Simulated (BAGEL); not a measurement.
# HfHCl3O (SMILES Cl[Hf](Cl)(Cl)O): a chain of runs, part 2 of 2

BAGEL 1.2.2. Earlier steps stand in the parts before.

## Step 4: Bond 6-5 at 1.095 A: a single-point energy at PBE0/x2c-SVPall (DKH2, density fitting with AutoAux) (run 5)

input.json

```json
{ "bagel" : [

{
  "title" : "molecule",
  "basis" : "x2c-svpall.json",
  "df_basis" : "x2c-svpall-autoaux.json",
  "angstrom" : "true",
  "dkh" : "true",
  "geometry" : [
    { "atom" : "Cl", "xyz" : [       0.868604,      -0.225883,      -2.405670 ] },
    { "atom" : "Hf", "xyz" : [      -0.031006,      -0.475343,      -0.263420 ] },
    { "atom" : "Cl", "xyz" : [      -2.270536,      -1.124183,      -0.418840 ] },
    { "atom" : "Cl", "xyz" : [       1.177834,      -2.089923,       0.916630 ] },
    { "atom" : "O", "xyz" : [       0.075904,       1.167157,       0.648000 ] },
    { "atom" : "H", "xyz" : [       0.138420,       2.124020,       1.177740 ] }
  ]
},

{
  "title" : "ks",
  "xc_func" : "pbe0"
},

{
  "title" : "print",
  "file" : "orbitals.molden",
  "orbitals" : "true"
}

]}
```

The basis set x2c-SVPall is read from a file made from the Basis Set Exchange's data (not shown).

Started as:

```bash
$ BAGEL_NUM_THREADS=1 BAGEL input.json > input.out
```

Standard output:

```text
* using 1 threads per process

  ===============================================================
  ===============================================================

  *** Geometry ***

  { "atom" : "Cl", "xyz" : [      1.641424,     -0.426857,     -4.546057 ] },
  { "atom" : "Hf", "xyz" : [     -0.058593,     -0.898268,     -0.497792 ] },
  { "atom" : "Cl", "xyz" : [     -4.290691,     -2.124398,     -0.791493 ] },
  { "atom" : "Cl", "xyz" : [      2.225784,     -3.949382,      1.732180 ] },
  { "atom" : "O", "xyz" : [      0.143438,      2.205607,      1.224543 ] },
  { "atom" : "H", "xyz" : [      0.261576,      4.013816,      2.225606 ] },

  Number of auxiliary basis functions:     1216

  Since a DF basis is specified, we compute 2- and 3-index integrals:
    o Being stored without compression. Storage requirement is 0.188 GB

  Number of basis functions:      139
  Number of electrons      :      132

    * METHOD: MOLECULE                             1.81

  *** Kohn-Sham DFT ***

    * Removing 11101 points whose weight is below 1.00e-10
    * Grid points: 78335

  === Nuclear Repulsion ===
  1199.0506259428

       - DIIS with orbital gradients will be used.

  === KS iteration (pbe0 / x2c-svpall.json) ===
      0     -16245.21845407          0.10161305           1.69
      1     -15472.81454800          0.32145228           1.67
      2     -16156.35726952          0.12321930           1.70
      3     -15826.82307713          0.23633552           1.69
      4     -16252.69768394          0.23086523           1.70
      5     -16253.72578721          0.22078791           1.71
      6     -16262.34060680          0.21561201           1.72
      7     -16266.72091765          0.20914389           1.71
      8     -16258.55301173          0.08802509           1.71
      9     -15856.86195095          0.26592204           1.72
     10     -15853.33776514          0.26363645           1.72
     11     -15856.85704178          0.26382562           1.72
     12     -15855.53759033          0.26356835           1.72
     13     -15846.69966240          0.27438395           1.72
     14     -16137.48724504          0.09701130           1.71
     15     -15825.59191522          0.24007855           1.70
     16     -15827.88607210          0.23585144           1.70
     17     -15830.87695772          0.23547638           1.70
     18     -15829.66816489          0.23706783           1.70
     19     -15828.27476254          0.23973074           1.70
     20     -16080.24421573          0.08408268           1.71
     21     -15818.22859477          0.24774963           1.70
     22     -15814.95434820          0.25128308           1.70
     23     -15812.83077888          0.25290050           1.70
     24     -15812.33056188          0.25521700           1.71
     25     -15820.47544952          0.24950094           1.71
     26     -16084.83473212          0.08789022           1.71
[... 60 lines of this table left out ...]
     87     -15813.50076334          0.25264473           1.71
     88     -15810.24227749          0.24893111           1.71
     89     -15809.65746547          0.24974579           1.71
     90     -15813.43142773          0.26016771           1.71
     91     -15812.95829004          0.25900164           1.71
     92     -16084.95297099          0.08454043           1.71
     93     -15811.39443226          0.26284713           1.71
     94     -15810.81308554          0.26300756           1.71
     95     -15811.59342938          0.26307020           1.71
     96     -15809.08496034          0.26260441           1.72
     97     -15808.15231412          0.26807333           1.71
     98     -16084.20433136          0.08197489           1.71
     99     -15808.19753702          0.27242910           1.71
    * Max iteration reached in SCF.

    * Permanent dipole moment:
           (   41.534838,     9.873845,   -79.248520) a.u.

    * METHOD: KS                                 172.02

    * METHOD: PRINT                                0.03

  ===============================================================
```

Wall time 2.9 min (1 thread of Arm Neoverse V2, shared host); peak memory 0.99 GiB.

The iterations ended before the threshold was met.

Runs 6 to 14 aren't shown in full; the table further down has their settings and results.

## Step 5: Bond 6-5 at 2.667 A: a single-point energy at PBE0/x2c-SVPall (DKH2, density fitting with AutoAux) (run 15)

dft.json

```json
{ "bagel": [

{
  "title": "molecule",
  "basis": "x2c-svpall.json",
  "df_basis": "x2c-svpall-autoaux.json",
  "angstrom": true,
  "dkh": true,
  "geometry": [
    { "atom": "Cl", "xyz": [       0.778913,      -1.598683,      -3.165682 ] },
    { "atom": "Hf", "xyz": [      -0.120697,      -1.848143,      -1.023432 ] },
    { "atom": "Cl", "xyz": [      -2.360227,      -2.496983,      -1.178852 ] },
    { "atom": "Cl", "xyz": [       1.088143,      -3.462723,       0.156618 ] },
    { "atom": "O", "xyz": [      -0.013787,      -0.205643,      -0.112012 ] },
    { "atom": "H", "xyz": [       0.138420,       2.124020,       1.177740 ] }
  ]
},

{
  "title": "ks",
  "xc_func": "pbe0"
},

{
  "title": "print",
  "file": "orbitals.molden",
  "orbitals": true
}

]}
```

The basis set x2c-SVPall is read from a file made from the Basis Set Exchange's data (not shown).

Started as:

```bash
$ BAGEL_NUM_THREADS=1 BAGEL dft.json > dft.out
```

Standard output:

```text
* using 1 threads per process

  ===============================================================
  ===============================================================

  *** Geometry ***

  { "atom" : "Cl", "xyz" : [      1.471932,     -3.021073,     -5.982272 ] },
  { "atom" : "Hf", "xyz" : [     -0.228084,     -3.492484,     -1.934006 ] },
  { "atom" : "Cl", "xyz" : [     -4.460183,     -4.718614,     -2.227707 ] },
  { "atom" : "Cl", "xyz" : [      2.056292,     -6.543598,      0.295965 ] },
  { "atom" : "O", "xyz" : [     -0.026054,     -0.388609,     -0.211672 ] },
  { "atom" : "H", "xyz" : [      0.261576,      4.013816,      2.225606 ] },

  Number of auxiliary basis functions:     1216

  Since a DF basis is specified, we compute 2- and 3-index integrals:
    o Being stored without compression. Storage requirement is 0.188 GB

  Number of basis functions:      139
  Number of electrons      :      132

    * METHOD: MOLECULE                             1.77

  *** Kohn-Sham DFT ***

    * Removing 10179 points whose weight is below 1.00e-10
    * Grid points: 79257

  === Nuclear Repulsion ===
  1190.8312177108

       - DIIS with orbital gradients will be used.

  === KS iteration (pbe0 / x2c-svpall.json) ===
      0     -16246.06865205          0.10095753           1.63
      1     -15478.18668913          0.31169728           1.61
      2     -16045.76469427          0.14257224           1.63
      3     -16190.91226078          0.21084432           1.63
      4     -16296.16388866          0.16750818           1.63
      5     -16446.56984501          0.10205148           1.62
      6     -16480.74153051          0.11599995           1.63
      7     -16525.53865742          0.02613262           1.67
      8     -16521.70464666          0.04475307           1.65
      9     -16526.80222347          0.01280884           1.64
     10     -16526.00359196          0.02521465           1.64
     11     -16526.97341192          0.00545468           1.65
     12     -16526.51105218          0.00838089           1.64
     13     -16527.07435209          0.00149612           1.66
     14     -16527.02222319          0.00417476           1.66
     15     -16527.07389919          0.00145069           1.65
     16     -16527.07881401          0.00134367           1.65
     17     -16527.08171289          0.00046456           1.66
     18     -16527.08232990          0.00008736           1.64
     19     -16527.08235175          0.00013290           1.66
     20     -16527.08238783          0.00004479           1.66
     21     -16527.08239255          0.00003091           1.65
     22     -16527.08242057          0.00003739           1.65
     23     -16527.08243439          0.00005669           1.66
     24     -16527.08248872          0.00002251           1.64
     25     -16527.08252836          0.00006583           1.65
     26     -16527.08253766          0.00002601           1.65
     27     -16527.08253130          0.00003010           1.65
     28     -16527.08254454          0.00003967           1.65
     29     -16527.08254817          0.00001756           1.65
     30     -16527.08254904          0.00000448           1.64
     31     -16527.08254906          0.00000524           1.65
     32     -16527.08254912          0.00000141           1.65
     33     -16527.08254913          0.00000087           1.65
     34     -16527.08254915          0.00000086           1.66
     35     -16527.08254915          0.00000118           1.67
     36     -16527.08254919          0.00000063           1.66
     37     -16527.08254924          0.00000082           1.66
     38     -16527.08254925          0.00000034           1.67
     39     -16527.08254925          0.00000042           1.66
     40     -16527.08254925          0.00000010           1.66
     41     -16527.08254925          0.00000005           1.70
     42     -16527.08254925          0.00000006           1.66
     43     -16527.08254925          0.00000003           1.67
     44     -16527.08254925          0.00000002           1.67
     45     -16527.08254925          0.00000001           1.67
     46     -16527.08254925          0.00000001           1.67
    * SCF iteration converged.

    * Permanent dipole moment:
           (   -0.127567,    -1.946957,    -1.076249) a.u.

    * METHOD: KS                                  78.36

    * METHOD: PRINT                                0.03

  ===============================================================
```

Wall time 80 s (1 thread of Arm Neoverse V2, shared host); peak memory 1 GiB.

## Step 6: Overview of the runs

```csv
run,level,frozen core orbitals,partner,energy (Eh),wall time
1,"PBE0/x2c-SVPall (DKH2, density fitting with AutoAux)",–,bond 6-5 at 0.810 A,not converged,2.9 min
2,"RI-MP2/x2c-SVPall (DKH2, density fitting with AutoAux)",46,bond 6-5 at 0.953 A,-16520.761973,32 s
3,"PBE0/x2c-SVPall (DKH2, density fitting with AutoAux)",–,bond 6-5 at 0.953 A,not converged,2.9 min
4,"RI-MP2/x2c-SVPall (DKH2, density fitting with AutoAux)",46,bond 6-5 at 1.095 A,-16520.750268,32 s
5,"PBE0/x2c-SVPall (DKH2, density fitting with AutoAux)",–,bond 6-5 at 1.095 A,not converged,2.9 min
6,"RI-MP2/x2c-SVPall (DKH2, density fitting with AutoAux)",46,bond 6-5 at 1.286 A,-16520.715659,32 s
7,"PBE0/x2c-SVPall (DKH2, density fitting with AutoAux)",–,bond 6-5 at 1.286 A,-16527.294892,1.9 min
8,"RI-MP2/x2c-SVPall (DKH2, density fitting with AutoAux)",46,bond 6-5 at 1.524 A,-16520.668825,33 s
9,"PBE0/x2c-SVPall (DKH2, density fitting with AutoAux)",–,bond 6-5 at 1.524 A,-16527.237148,40 s
10,"RI-MP2/x2c-SVPall (DKH2, density fitting with AutoAux)",46,bond 6-5 at 1.810 A,-16520.618828,33 s
11,"PBE0/x2c-SVPall (DKH2, density fitting with AutoAux)",–,bond 6-5 at 1.810 A,-16527.178725,50 s
12,"RI-MP2/x2c-SVPall (DKH2, density fitting with AutoAux)",46,bond 6-5 at 2.191 A,-16520.571570,36 s
13,"PBE0/x2c-SVPall (DKH2, density fitting with AutoAux)",–,bond 6-5 at 2.191 A,-16527.123485,62 s
14,"RI-MP2/x2c-SVPall (DKH2, density fitting with AutoAux)",46,bond 6-5 at 2.667 A,-16520.541463,38 s
15,"PBE0/x2c-SVPall (DKH2, density fitting with AutoAux)",–,bond 6-5 at 2.667 A,-16527.082549,80 s
```

## Step 7: Outcome

What follows sums up all 2 parts.

| quantity | value |
| --- | --- |
| bond 6-5 at 2.667 A, run 15: total energy | -16527.08255 Eh |
| bond 6-5 at 2.667 A, run 15: dipole moment | 5.66 D |
| bond 6-5 at 2.667 A, run 15: HOMO energy | -9.01 eV |
| bond 6-5 at 2.667 A, run 15: LUMO energy | -7.80 eV |
| bond 6-5 at 2.667 A, run 15: HOMO–LUMO gap | 1.21 eV |

In runs 10, 11, 12, 13, 14, 15 a closed-shell determinant meets a far-stretched bond, which it describes badly. All runs together took 18 min, the longest 2.9 min. 3 of the 15 runs did not end normally.
